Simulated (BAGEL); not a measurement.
# HF/STO-3G (density fitting with qzvpp-jkfit) run of Si2H2OF2 (SMILES F[Si]1(F)O[SiH2]1)

What is the vertical singlet–triplet gap of Si2H2OF2 at HF/STO-3G (density fitting with qzvpp-jkfit)? 

The results are computed with BAGEL 1.2.2.

## (1) The molecule

The species is Si2H2OF2 (7 atoms), meant as a singlet with charge 0. As SMILES, `F[Si]1(F)O[SiH2]1`. Geometry: relaxed at PBE0-D4/def2-TZVP.

Bond lengths: F1–Si2 1.578 Å, Si2–F3 1.578 Å, Si2–O4 1.648 Å, Si2–Si5 2.174 Å, O4–Si5 1.718 Å, Si5–H6 1.482 Å, Si5–H7 1.482 Å. Some angles: F1–Si2–F3 105.1°, F1–Si2–O4 114.7°, F1–Si2–Si5 127.3°, F3–Si2–O4 114.7°, F3–Si2–Si5 127.3°, O4–Si2–Si5 51.2°, Si2–O4–Si5 80.4°, Si2–Si5–O4 48.4°, Si2–Si5–H6 124.7°, Si2–Si5–H7 124.7°.

## (2) A single-point energy at HF/STO-3G (density fitting with qzvpp-jkfit)

hf.json

```json
{ "bagel": [

{
  "title": "molecule",
  "basis": "sto-3g",
  "df_basis": "qzvpp-jkfit",
  "angstrom": true,
  "geometry": [
    { "atom": "F", "xyz": [    0.424200,   -1.612100,    1.693800 ] },
    { "atom": "Si", "xyz": [    0.037900,   -1.026000,    0.280100 ] },
    { "atom": "F", "xyz": [   -0.194200,   -2.288000,   -0.639100 ] },
    { "atom": "O", "xyz": [    1.103500,    0.077900,   -0.322100 ] },
    { "atom": "Si", "xyz": [   -0.304800,    1.058600,   -0.232800 ] },
    { "atom": "H", "xyz": [   -0.202300,    2.188800,    0.720000 ] },
    { "atom": "H", "xyz": [   -0.802800,    1.532800,   -1.545500 ] }
  ]
},
{ "title": "hf" },
{ "title": "print", "file": "orbitals.molden", "orbitals": true }

]}
```

Launch:

```bash
$ BAGEL_NUM_THREADS=1 BAGEL hf.json > hf.out
```

Log:

```text
* using 1 threads per process

  ===============================================================
  ===============================================================

  *** Geometry ***

  { "atom" : "F", "xyz" : [      0.801622,     -3.046427,      3.200818 ] },
  { "atom" : "Si", "xyz" : [      0.071621,     -1.938859,      0.529312 ] },
  { "atom" : "F", "xyz" : [     -0.366985,     -4.323693,     -1.207724 ] },
  { "atom" : "O", "xyz" : [      2.085313,      0.147210,     -0.608681 ] },
  { "atom" : "Si", "xyz" : [     -0.575989,      2.000464,     -0.439928 ] },
  { "atom" : "H", "xyz" : [     -0.382292,      4.136233,      1.360603 ] },
  { "atom" : "H", "xyz" : [     -1.517072,      2.896572,     -2.920572 ] },

  Number of auxiliary basis functions:      523

  Since a DF basis is specified, we compute 2- and 3-index integrals:
    o Being stored without compression. Storage requirement is 0.005 GB

  Number of basis functions:       35
  Number of electrons      :       56

    * METHOD: MOLECULE                             0.19

  *** RHF ***

  === Nuclear Repulsion ===
   309.6765264410

      * DIIS with orbital gradients will be used.

  === RHF iteration (sto-3g) ===
      0       -842.10845822          0.01844312           0.03
      1       -842.26058288          0.00755479           0.02
      2       -842.28119442          0.00143447           0.02
      3       -842.28270225          0.00048192           0.02
      4       -842.28293949          0.00008722           0.02
      5       -842.28294839          0.00001443           0.02
      6       -842.28294861          0.00000511           0.02
      7       -842.28294865          0.00000118           0.02
      8       -842.28294865          0.00000031           0.02
      9       -842.28294865          0.00000008           0.02
     10       -842.28294865          0.00000004           0.02
     11       -842.28294865          0.00000001           0.02
     12       -842.28294865          0.00000000           0.02
    * SCF iteration converged.

    * Permanent dipole moment:
           (    0.922517,    -0.397275,    -0.129432) a.u.

    * METHOD: HF                                   0.36

    * METHOD: PRINT                                0.00

  ===============================================================
```

It took 0.68 s on 1 thread of Intel Xeon 6975P-C (Granite Rapids), shared host.

## (3) The triplet at the same level

input.json

```json
{ "bagel": [

{
  "title": "molecule",
  "basis": "sto-3g",
  "df_basis": "qzvpp-jkfit",
  "angstrom": true,
  "geometry": [
    { "atom": "F", "xyz": [    0.424200,   -1.612100,    1.693800 ] },
    { "atom": "Si", "xyz": [    0.037900,   -1.026000,    0.280100 ] },
    { "atom": "F", "xyz": [   -0.194200,   -2.288000,   -0.639100 ] },
    { "atom": "O", "xyz": [    1.103500,    0.077900,   -0.322100 ] },
    { "atom": "Si", "xyz": [   -0.304800,    1.058600,   -0.232800 ] },
    { "atom": "H", "xyz": [   -0.202300,    2.188800,    0.720000 ] },
    { "atom": "H", "xyz": [   -0.802800,    1.532800,   -1.545500 ] }
  ]
},
{ "title": "uhf", "nopen": 2 },
{ "title": "print", "file": "orbitals.molden", "orbitals": true }

]}
```

Launch:

```bash
$ BAGEL_NUM_THREADS=1 BAGEL input.json > input.out
```

Log:

```text
* using 1 threads per process

  ===============================================================
  ===============================================================

  *** Geometry ***

  { "atom" : "F", "xyz" : [      0.801622,     -3.046427,      3.200818 ] },
  { "atom" : "Si", "xyz" : [      0.071621,     -1.938859,      0.529312 ] },
  { "atom" : "F", "xyz" : [     -0.366985,     -4.323693,     -1.207724 ] },
  { "atom" : "O", "xyz" : [      2.085313,      0.147210,     -0.608681 ] },
  { "atom" : "Si", "xyz" : [     -0.575989,      2.000464,     -0.439928 ] },
  { "atom" : "H", "xyz" : [     -0.382292,      4.136233,      1.360603 ] },
  { "atom" : "H", "xyz" : [     -1.517072,      2.896572,     -2.920572 ] },

  Number of auxiliary basis functions:      523

  Since a DF basis is specified, we compute 2- and 3-index integrals:
    o Being stored without compression. Storage requirement is 0.005 GB

  Number of basis functions:       35
  Number of electrons      :       56

    * METHOD: MOLECULE                             0.15

  *** Open-shell HF ***

  === Nuclear Repulsion ===
   309.6765264410

      * DIIS with orbital gradients will be used.

  === UHF iteration (sto-3g) ===
      0       -841.97829281          0.03214507           0.05
      1       -842.13005524          0.01254826           0.04
      2       -842.14811894          0.00502304           0.04
      3       -842.15231516          0.00157556           0.04
      4       -842.15385120          0.00089052           0.04
      5       -842.15454558          0.00053032           0.04
      6       -842.15487844          0.00015049           0.05
      7       -842.15490130          0.00006291           0.04
      8       -842.15490673          0.00001837           0.04
      9       -842.15490736          0.00000930           0.04
     10       -842.15490750          0.00000383           0.04
     11       -842.15490752          0.00000201           0.04
     12       -842.15490752          0.00000106           0.04
     13       -842.15490752          0.00000057           0.04
     14       -842.15490752          0.00000022           0.04
     15       -842.15490752          0.00000008           0.04
     16       -842.15490752          0.00000003           0.04
     17       -842.15490752          0.00000001           0.04
    * SCF iteration converged.

    * S^2 (UHF) is 2.0342

    * Permanent dipole moment:
           (    0.105148,    -0.519184,     0.122443) a.u.

    * METHOD: UHF                                  0.82

    * METHOD: PRINT                                0.00

  ===============================================================
```

Wall time 1.1 s (1 thread of Intel Xeon 6975P-C (Granite Rapids), shared host).

## (4) Results

At HF/STO-3G (density fitting with qzvpp-jkfit):

| quantity | value |
| --- | --- |
| singlet: total energy | -842.28295 Eh |
| singlet: dipole moment | 2.57 D |
| singlet: HOMO energy | -6.13 eV |
| singlet: LUMO energy | 6.97 eV |
| singlet: HOMO–LUMO gap | 13.10 eV |
| triplet: total energy | -842.15491 Eh |
| triplet: dipole moment | 1.38 D |
| triplet: ⟨S²⟩ | 2.034 |
| vertical energy of the triplet above the singlet | 3.484 eV |

In words: At this shape the triplet lies 3.48 eV (80 kcal/mol) above the singlet. In a minimal basis such a difference can be off by several eV, whatever the method.
